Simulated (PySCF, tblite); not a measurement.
# C4H2ClS2−: diradical character, part 3 of 4

tblite 0.8.0 and PySCF 2.14.0. Atoms count from 0.

### 13 Diradical character (C4H2ClS2− (triplet)): CASSCF and SC-NEVPT2/def2-SVP (4,4), geometry of multiplicity 3

The job: settings as JSON, then the geometry in Å.

```
{"job": {"kind": "cas", "basis": "def2-SVP", "active": "natural", "max": 6}, "charge": -1, "high_spin_multiplicity": 3}
S     -2.778175     1.107473    -0.685218
C     -1.199025     0.620882    -0.411064
C     -0.674656    -0.688127    -0.291085
C      0.685949    -0.748024     0.003750
C      1.287685     0.513305     0.198022
Cl     2.630388     0.680763     1.981599
S      0.152764     1.755592    -0.121634
H     -1.329090    -1.554115    -0.418996
H      1.251281    -1.675764     0.121468
```

With the program's defaults for keys left out, this is: CASSCF and SC-NEVPT2/def2-SVP spin states, gas phase.

Log:

```text
start orbitals: natural orbitals of the high-spin HF determinant (converged)
active space: 4 electrons in 4 orbitals, 36 closed; orbitals optimised for multiplicities 3 1
macro   0  E = -1406.6216918721  dE =  0.000e+00  |g| = 1.343e-01
macro   1  E = -1406.6258422489  dE = -4.150e-03  |g| = 6.276e-02
macro   2  E = -1406.6275191745  dE = -1.677e-03  |g| = 4.794e-02
macro   3  E = -1406.6279857795  dE = -4.666e-04  |g| = 2.251e-02
macro   4  E = -1406.6282214423  dE = -2.357e-04  |g| = 1.318e-02
macro   5  E = -1406.6282788388  dE = -5.740e-05  |g| = 9.014e-03
macro   6  E = -1406.6283137342  dE = -3.490e-05  |g| = 4.327e-03
macro   7  E = -1406.6283264134  dE = -1.268e-05  |g| = 3.419e-03
macro   8  E = -1406.6283348247  dE = -8.411e-06  |g| = 2.741e-03
macro   9  E = -1406.6283405089  dE = -5.684e-06  |g| = 2.240e-03
macro  10  E = -1406.6283462246  dE = -5.716e-06  |g| = 2.152e-03
macro  11  E = -1406.6283555457  dE = -9.321e-06  |g| = 3.357e-03
macro  12  E = -1406.6283881649  dE = -3.262e-05  |g| = 9.494e-03
macro  13  E = -1406.6282456245  step rejected
macro  14  E = -1406.6284113829  dE = -2.322e-05  |g| = 1.410e-02
macro  15  E = -1406.6284649309  dE = -5.355e-05  |g| = 1.922e-02
macro  16  E = -1406.6287011368  dE = -2.362e-04  |g| = 1.133e-02
macro  17  E = -1406.6292835965  dE = -5.825e-04  |g| = 1.896e-02
macro  18  E = -1406.6300201762  dE = -7.366e-04  |g| = 3.365e-02
macro  19  E = -1406.6292521539  step rejected
macro  20  E = -1406.6304132375  dE = -3.931e-04  |g| = 4.161e-02
macro  21  E = -1406.6308128601  dE = -3.996e-04  |g| = 4.595e-02
macro  22  E = -1406.6317420130  dE = -9.292e-04  |g| = 2.883e-02
macro  23  E = -1406.6337630767  dE = -2.021e-03  |g| = 5.094e-02
macro  24  E = -1406.6348799624  dE = -1.117e-03  |g| = 2.141e-02
macro  25  E = -1406.6358735060  dE = -9.935e-04  |g| = 2.860e-02
macro  26  E = -1406.6361836220  dE = -3.101e-04  |g| = 2.268e-02
macro  27  E = -1406.6363826571  dE = -1.990e-04  |g| = 8.317e-03
macro  28  E = -1406.6364024118  dE = -1.975e-05  |g| = 5.328e-03
macro  29  E = -1406.6364123537  dE = -9.942e-06  |g| = 2.687e-03
macro  30  E = -1406.6364186163  dE = -6.263e-06  |g| = 2.438e-03
macro  31  E = -1406.6364228593  dE = -4.243e-06  |g| = 2.250e-03
macro  32  E = -1406.6364252022  dE = -2.343e-06  |g| = 1.374e-03
macro  33  E = -1406.6364259833  dE = -7.811e-07  |g| = 6.903e-04
macro  34  E = -1406.6364261714  dE = -1.882e-07  |g| = 3.930e-04
macro  35  E = -1406.6364262229  dE = -5.149e-08  |g| = 2.044e-04
CASSCF converged, mean energy = -1406.6364262229
2S+1 = 3  root 0  E(CAS) = -1406.61676351  E(NEVPT2) = -1407.50736171  occupations 1.971 1.008 0.997 0.025
2S+1 = 3  root 1  E(CAS) = -1406.46271819  E(NEVPT2) = -1407.36301761  occupations 1.851 1.051 0.971 0.127
2S+1 = 1  root 0  E(CAS) = -1406.65608893  E(NEVPT2) = -1407.53435584  occupations 1.933 1.826 0.198 0.043
2S+1 = 1  root 1  E(CAS) = -1406.53750743  E(NEVPT2) = -1407.47379085  occupations 1.968 1.404 0.603 0.025
2S+1 = 1  root 2  E(CAS) = -1406.42443820  E(NEVPT2) = -1407.40901475  occupations 1.976 1.913 0.064 0.047
D(spin-spin) = 0.1176 cm-1, E/D = 0.114
D(spin-orbit) = -0.0292 cm-1, D(total) = 0.0899 cm-1, E/D = 0.150
```

It took 23 s on 1 thread of AMD EPYC, shared host; peak memory 0.38 GiB.

From this job:

```tsv
quantity	value
J (CASSCF)	-4315 cm⁻¹
J (NEVPT2)	-2962 cm⁻¹
low less high spin (NEVPT2)	-16.9 kcal/mol
diradical index y0	0.20
zero-field D	0.090 cm⁻¹
```

### 14 Diradical character (C4H2ClS2− (triplet)): CASSCF and SC-NEVPT2/def2-SVP (2,2), geometry of multiplicity 3

The job, as its differences from that of step 13:

```diff
@@ -1,2 +1,2 @@
-{"job": {"kind": "cas", "basis": "def2-SVP", "active": "natural", "max": 6}, "charge": -1, "high_spin_multiplicity": 3}
+{"job": {"kind": "cas", "basis": "def2-SVP", "active": "magnetic"}, "charge": -1, "high_spin_multiplicity": 3}
 S     -2.778175     1.107473    -0.685218
```

Method: CASSCF and SC-NEVPT2/def2-SVP spin states, gas phase.

Log:

```text
start orbitals: natural orbitals of the high-spin HF determinant (converged)
active space: 2 electrons in 2 orbitals, 37 closed; orbitals optimised for multiplicities 3 1
macro   0  E = -1406.6033933365  dE =  0.000e+00  |g| = 1.576e-01
macro   1  E = -1406.6116903384  dE = -8.297e-03  |g| = 8.685e-02
macro   2  E = -1406.6147593427  dE = -3.069e-03  |g| = 5.499e-02
macro   3  E = -1406.6155832735  dE = -8.239e-04  |g| = 2.996e-02
macro   4  E = -1406.6160125699  dE = -4.293e-04  |g| = 1.747e-02
macro   5  E = -1406.6161637051  dE = -1.511e-04  |g| = 1.088e-02
macro   6  E = -1406.6162177560  dE = -5.405e-05  |g| = 7.188e-03
macro   7  E = -1406.6162397810  dE = -2.203e-05  |g| = 4.858e-03
macro   8  E = -1406.6162522599  dE = -1.248e-05  |g| = 3.941e-03
macro   9  E = -1406.6162609997  dE = -8.740e-06  |g| = 2.813e-03
macro  10  E = -1406.6162675218  dE = -6.522e-06  |g| = 2.076e-03
macro  11  E = -1406.6162704671  dE = -2.945e-06  |g| = 1.555e-03
macro  12  E = -1406.6162720105  dE = -1.543e-06  |g| = 9.776e-04
macro  13  E = -1406.6162723947  dE = -3.842e-07  |g| = 5.070e-04
macro  14  E = -1406.6162724942  dE = -9.953e-08  |g| = 2.532e-04
CASSCF converged, mean energy = -1406.6162724942
2S+1 = 3  root 0  E(CAS) = -1406.60557944  E(NEVPT2) = -1407.51190513  occupations 1.000 1.000
2S+1 = 1  root 0  E(CAS) = -1406.62696555  E(NEVPT2) = -1407.53871576  occupations 1.710 0.290
2S+1 = 1  root 1  E(CAS) = -1406.43290435  E(NEVPT2) = -1407.54691202  occupations 1.087 0.913
2S+1 = 1  root 2  E(CAS) = -1406.38134356  E(NEVPT2) = -1407.51049138  occupations 1.714 0.286
D(spin-spin) = 0.0954 cm-1, E/D = 0.192
D(spin-orbit) = 4.2581 cm-1, D(total) = 4.3507 cm-1, E/D = 0.004
```

Run time: 9.6 s. Hardware: 1 thread of AMD EPYC, shared host; peak memory 0.36 GiB.


### 15 Diradical character (C4H2ClS2− (triplet)): HF/def2-SVP, geometry of multiplicity 3

The job, as its differences from that of step 14:

```diff
@@ -1,2 +1,2 @@
-{"job": {"kind": "cas", "basis": "def2-SVP", "active": "magnetic"}, "charge": -1, "high_spin_multiplicity": 3}
+{"job": {"kind": "bs", "xc": "HF", "basis": "def2-SVP", "rks": true, "grid": 1}, "charge": -1, "high_spin_multiplicity": 3}
 S     -2.778175     1.107473    -0.685218
```

With the program's defaults for keys left out, this is: HF/def2-SVP high-spin, broken-symmetry and restricted single points, gas phase.

Log:

```text
high-spin state, multiplicity 3
final grid: 90816 points
cycle   1  E = -1406.4379559183  dE =  1.337e+00  |g| = 4.760e-01  |ddm| = 2.729e+00
cycle   2  E = -1406.5497255419  dE = -1.118e-01  |g| = 3.377e-01  |ddm| = 1.195e+00
cycle   3  E = -1406.6150848688  dE = -6.536e-02  |g| = 7.049e-02  |ddm| = 5.778e-01
cycle   4  E = -1406.6226563914  dE = -7.572e-03  |g| = 2.779e-02  |ddm| = 2.294e-01
cycle   5  E = -1406.6240965888  dE = -1.440e-03  |g| = 1.562e-02  |ddm| = 8.053e-02
cycle   6  E = -1406.6248688098  dE = -7.722e-04  |g| = 1.103e-02  |ddm| = 5.714e-02
cycle   7  E = -1406.6252783035  dE = -4.095e-04  |g| = 8.664e-03  |ddm| = 4.001e-02
cycle   8  E = -1406.6256231465  dE = -3.448e-04  |g| = 6.676e-03  |ddm| = 4.092e-02
cycle   9  E = -1406.6260060660  dE = -3.829e-04  |g| = 5.320e-03  |ddm| = 5.482e-02
cycle  10  E = -1406.6262968789  dE = -2.908e-04  |g| = 3.952e-03  |ddm| = 5.569e-02
cycle  11  E = -1406.6265103616  dE = -2.135e-04  |g| = 2.439e-03  |ddm| = 6.519e-02
cycle  12  E = -1406.6265620271  dE = -5.167e-05  |g| = 1.743e-03  |ddm| = 2.645e-02
cycle  13  E = -1406.6265873102  dE = -2.528e-05  |g| = 1.264e-03  |ddm| = 1.803e-02
cycle  14  E = -1406.6266016330  dE = -1.432e-05  |g| = 8.017e-04  |ddm| = 1.517e-02
cycle  15  E = -1406.6266073415  dE = -5.708e-06  |g| = 4.307e-04  |ddm| = 9.651e-03
cycle  16  E = -1406.6266089206  dE = -1.579e-06  |g| = 2.186e-04  |ddm| = 7.905e-03
cycle  17  E = -1406.6266090677  dE = -1.471e-07  |g| = 1.208e-04  |ddm| = 2.133e-03
cycle  18  E = -1406.6266091306  dE = -6.287e-08  |g| = 5.788e-05  |ddm| = 1.006e-03
cycle  19  E = -1406.6266091478  dE = -1.718e-08  |g| = 3.350e-05  |ddm| = 5.256e-04
cycle  20  E = -1406.6266091535  dE = -5.709e-09  |g| = 1.265e-05  |ddm| = 3.154e-04
converged SCF energy = -1406.6266091535

broken-symmetry state, M_S = 0, start: spins of the second site flipped
final grid: 44616 points
cycle   1  E = -1406.6164898037  dE = -2.585e-02  |g| = 5.340e-02  |ddm| = 3.057e-01
cycle   2  E = -1406.6227090664  dE = -6.219e-03  |g| = 2.900e-02  |ddm| = 1.570e-01
cycle   3  E = -1406.6257824896  dE = -3.073e-03  |g| = 1.676e-02  |ddm| = 1.360e-01
cycle   4  E = -1406.6265392460  dE = -7.568e-04  |g| = 1.202e-02  |ddm| = 5.375e-02
cycle   5  E = -1406.6272784804  dE = -7.392e-04  |g| = 7.029e-03  |ddm| = 7.594e-02
cycle   6  E = -1406.6275867323  dE = -3.083e-04  |g| = 4.432e-03  |ddm| = 5.382e-02
cycle   7  E = -1406.6277217152  dE = -1.350e-04  |g| = 2.984e-03  |ddm| = 3.857e-02
cycle   8  E = -1406.6277738288  dE = -5.211e-05  |g| = 2.420e-03  |ddm| = 2.068e-02
cycle   9  E = -1406.6278182793  dE = -4.445e-05  |g| = 2.018e-03  |ddm| = 1.948e-02
cycle  10  E = -1406.6278525903  dE = -3.431e-05  |g| = 1.808e-03  |ddm| = 1.676e-02
cycle  11  E = -1406.6278937613  dE = -4.117e-05  |g| = 1.515e-03  |ddm| = 2.372e-02
cycle  12  E = -1406.6279222599  dE = -2.850e-05  |g| = 1.290e-03  |ddm| = 1.908e-02
cycle  13  E = -1406.6279554550  dE = -3.320e-05  |g| = 9.782e-04  |ddm| = 2.839e-02
cycle  14  E = -1406.6279788056  dE = -2.335e-05  |g| = 6.252e-04  |ddm| = 3.077e-02
cycle  15  E = -1406.6279867040  dE = -7.898e-06  |g| = 3.739e-04  |ddm| = 1.777e-02
cycle  16  E = -1406.6279889516  dE = -2.248e-06  |g| = 2.025e-04  |ddm| = 1.233e-02
cycle  17  E = -1406.6279891751  dE = -2.235e-07  |g| = 1.337e-04  |ddm| = 1.810e-03
cycle  18  E = -1406.6279892935  dE = -1.183e-07  |g| = 8.013e-05  |ddm| = 1.942e-03
cycle  19  E = -1406.6279893142  dE = -2.069e-08  |g| = 5.074e-05  |ddm| = 4.236e-04
cycle  20  E = -1406.6279893312  dE = -1.700e-08  |g| = 3.286e-05  |ddm| = 4.203e-04
cycle  21  E = -1406.6279893389  dE = -7.782e-09  |g| = 2.157e-05  |ddm| = 2.906e-04
converged SCF energy = -1406.6279893389

<S^2> high spin = 2.1635, broken symmetry = 0.8752
E(HS) - E(BS) = 302.92 cm-1
J_noodleman = -302.92 cm-1
J_unprojected = -151.46 cm-1
J_yamaguchi = -235.13 cm-1

restricted closed-shell singlet
final grid: 44616 points
cycle   1  E = -1406.5538050876  dE = -2.871e-02  |g| = 3.755e-01  |ddm| = 1.097e+00
cycle   2  E = -1406.5630815376  dE = -9.276e-03  |g| = 3.555e-01  |ddm| = 1.031e+00
cycle   3  E = -1406.6038817694  dE = -4.080e-02  |g| = 5.066e-02  |ddm| = 5.008e-01
cycle   4  E = -1406.6075406226  dE = -3.659e-03  |g| = 3.267e-02  |ddm| = 1.972e-01
cycle   5  E = -1406.6092137808  dE = -1.673e-03  |g| = 1.845e-02  |ddm| = 1.594e-01
cycle   6  E = -1406.6099953168  dE = -7.815e-04  |g| = 1.015e-02  |ddm| = 1.202e-01
cycle   7  E = -1406.6102780954  dE = -2.828e-04  |g| = 6.453e-03  |ddm| = 7.474e-02
cycle   8  E = -1406.6103814194  dE = -1.033e-04  |g| = 3.109e-03  |ddm| = 4.979e-02
cycle   9  E = -1406.6104078957  dE = -2.648e-05  |g| = 1.010e-03  |ddm| = 3.257e-02
cycle  10  E = -1406.6104095083  dE = -1.613e-06  |g| = 3.576e-04  |ddm| = 6.257e-03
cycle  11  E = -1406.6104097149  dE = -2.066e-07  |g| = 2.019e-04  |ddm| = 1.988e-03
cycle  12  E = -1406.6104097529  dE = -3.796e-08  |g| = 8.748e-05  |ddm| = 1.588e-03
cycle  13  E = -1406.6104097640  dE = -1.110e-08  |g| = 3.328e-05  |ddm| = 5.144e-04
cycle  14  E = -1406.6104097656  dE = -1.632e-09  |g| = 1.275e-05  |ddm| = 2.105e-04
converged SCF energy = -1406.6104097656
```

It took 10 s on 1 thread of AMD EPYC, shared host; peak memory 0.36 GiB.

The high-spin determinant is itself spin-contaminated (⟨S²⟩ 2.16 against 2.00), which the projection doesn't allow for.

In short:

```tsv
quantity	value
J (Yamaguchi)	-235 cm⁻¹
low less high spin, projected	-1.5 kcal/mol
closed shell less high spin (no spin gap: the broken-symmetry state lies far lower)	10.2 kcal/mol
```

### 16 Diradical character (C4H2ClS2− (triplet)): r2SCAN/def2-SVP, geometry of multiplicity 3

The job, as its differences from that of step 15:

```diff
@@ -1,2 +1,2 @@
-{"job": {"kind": "bs", "xc": "HF", "basis": "def2-SVP", "rks": true, "grid": 1}, "charge": -1, "high_spin_multiplicity": 3}
+{"job": {"kind": "bs", "xc": "r2SCAN", "basis": "def2-SVP", "rks": true, "grid": 2}, "charge": -1, "high_spin_multiplicity": 3}
 S     -2.778175     1.107473    -0.685218
```

With the program's defaults for keys left out, this is: r2SCAN/def2-SVP high-spin, broken-symmetry and restricted single points, gas phase.

Log:

```text
high-spin state, multiplicity 3
final grid: 90816 points
cycle   1  E = -1409.5020588486  dE = -2.773e-02  |g| = 1.450e-01  |ddm| = 8.447e-01
cycle   2  E = -1409.4583053752  dE =  4.375e-02  |g| = 3.009e-01  |ddm| = 7.363e-01
cycle   3  E = -1409.5170451657  dE = -5.874e-02  |g| = 5.295e-02  |ddm| = 4.882e-01
cycle   4  E = -1409.5189674485  dE = -1.922e-03  |g| = 1.952e-02  |ddm| = 1.080e-01
cycle   5  E = -1409.5192954763  dE = -3.280e-04  |g| = 9.139e-03  |ddm| = 4.391e-02
cycle   6  E = -1409.5193482806  dE = -5.280e-05  |g| = 9.997e-03  |ddm| = 3.101e-02
cycle   7  E = -1409.5194225628  dE = -7.428e-05  |g| = 5.032e-03  |ddm| = 2.419e-02
cycle   8  E = -1409.5194444385  dE = -2.188e-05  |g| = 1.933e-03  |ddm| = 1.407e-02
cycle   9  E = -1409.5194478882  dE = -3.450e-06  |g| = 5.981e-04  |ddm| = 4.558e-03
cycle  10  E = -1409.5194481815  dE = -2.933e-07  |g| = 3.115e-04  |ddm| = 1.898e-03
cycle  11  E = -1409.5194482375  dE = -5.602e-08  |g| = 2.425e-04  |ddm| = 8.163e-04
cycle  12  E = -1409.5194482720  dE = -3.443e-08  |g| = 8.197e-05  |ddm| = 4.814e-04
cycle  13  E = -1409.5194482751  dE = -3.108e-09  |g| = 7.182e-05  |ddm| = 2.677e-04
converged SCF energy = -1409.5194482751

broken-symmetry state, M_S = 0, start: spins of the second site flipped
final grid: 90816 points
cycle   1  E = -1409.5183700260  dE = -9.502e-03  |g| = 1.344e-01  |ddm| = 1.142e+00
cycle   2  E = -1409.1035368572  dE =  4.148e-01  |g| = 6.974e-01  |ddm| = 1.564e+00
cycle   3  E = -1409.5233074080  dE = -4.198e-01  |g| = 1.339e-01  |ddm| = 1.310e+00
cycle   4  E = -1409.5345143409  dE = -1.121e-02  |g| = 3.845e-02  |ddm| = 2.238e-01
cycle   5  E = -1409.5354762927  dE = -9.620e-04  |g| = 5.400e-03  |ddm| = 5.675e-02
cycle   6  E = -1409.5354873204  dE = -1.103e-05  |g| = 3.647e-03  |ddm| = 1.452e-02
cycle   7  E = -1409.5354954787  dE = -8.158e-06  |g| = 2.013e-03  |ddm| = 8.801e-03
cycle   8  E = -1409.5354977680  dE = -2.289e-06  |g| = 8.469e-04  |ddm| = 3.882e-03
cycle   9  E = -1409.5354982718  dE = -5.038e-07  |g| = 3.405e-04  |ddm| = 1.643e-03
cycle  10  E = -1409.5354983803  dE = -1.085e-07  |g| = 1.546e-04  |ddm| = 9.962e-04
cycle  11  E = -1409.5354983994  dE = -1.915e-08  |g| = 8.761e-05  |ddm| = 4.313e-04
cycle  12  E = -1409.5354984057  dE = -6.332e-09  |g| = 5.666e-05  |ddm| = 2.758e-04
converged SCF energy = -1409.5354984057

<S^2> high spin = 2.0135, broken symmetry = 0.3536
E(HS) - E(BS) = 3522.60 cm-1
J_noodleman = -3522.60 cm-1
J_unprojected = -1761.30 cm-1
J_yamaguchi = -2122.20 cm-1

restricted closed-shell singlet
final grid: 90816 points
cycle   1  E = -1409.4267453726  dE =  9.515e-02  |g| = 4.752e-01  |ddm| = 1.292e+00
cycle   2  E = -1408.6668666763  dE =  7.599e-01  |g| = 1.446e+00  |ddm| = 3.201e+00
cycle   3  E = -1409.4651237408  dE = -7.983e-01  |g| = 3.825e-01  |ddm| = 2.258e+00
cycle   4  E = -1409.5230444121  dE = -5.792e-02  |g| = 1.943e-01  |ddm| = 9.857e-01
cycle   5  E = -1409.5334530072  dE = -1.041e-02  |g| = 5.155e-02  |ddm| = 3.278e-01
cycle   6  E = -1409.5333441061  dE =  1.089e-04  |g| = 5.516e-02  |ddm| = 1.362e-01
cycle   7  E = -1409.5342538488  dE = -9.097e-04  |g| = 1.185e-02  |ddm| = 9.704e-02
cycle   8  E = -1409.5343006065  dE = -4.676e-05  |g| = 3.721e-03  |ddm| = 2.838e-02
cycle   9  E = -1409.5343046445  dE = -4.038e-06  |g| = 8.730e-04  |ddm| = 6.383e-03
cycle  10  E = -1409.5343048510  dE = -2.066e-07  |g| = 3.940e-04  |ddm| = 1.724e-03
cycle  11  E = -1409.5343048966  dE = -4.559e-08  |g| = 1.236e-04  |ddm| = 9.662e-04
cycle  12  E = -1409.5343049033  dE = -6.630e-09  |g| = 2.369e-05  |ddm| = 2.909e-04
converged SCF energy = -1409.5343049033
```

Wall time 1.9 min (1 thread of AMD EPYC, shared host); peak memory 0.52 GiB.

J and the spin gap of this run are not to be taken as properties: the broken-symmetry state has ⟨S²⟩ 0.35 where antiparallel sites give about 1.0, so the electrons meant to stay apart are largely paired.

Key values:

```tsv
quantity	value
closed shell less high spin	-9.3 kcal/mol
```

(Part 3 of 4 ends here.)
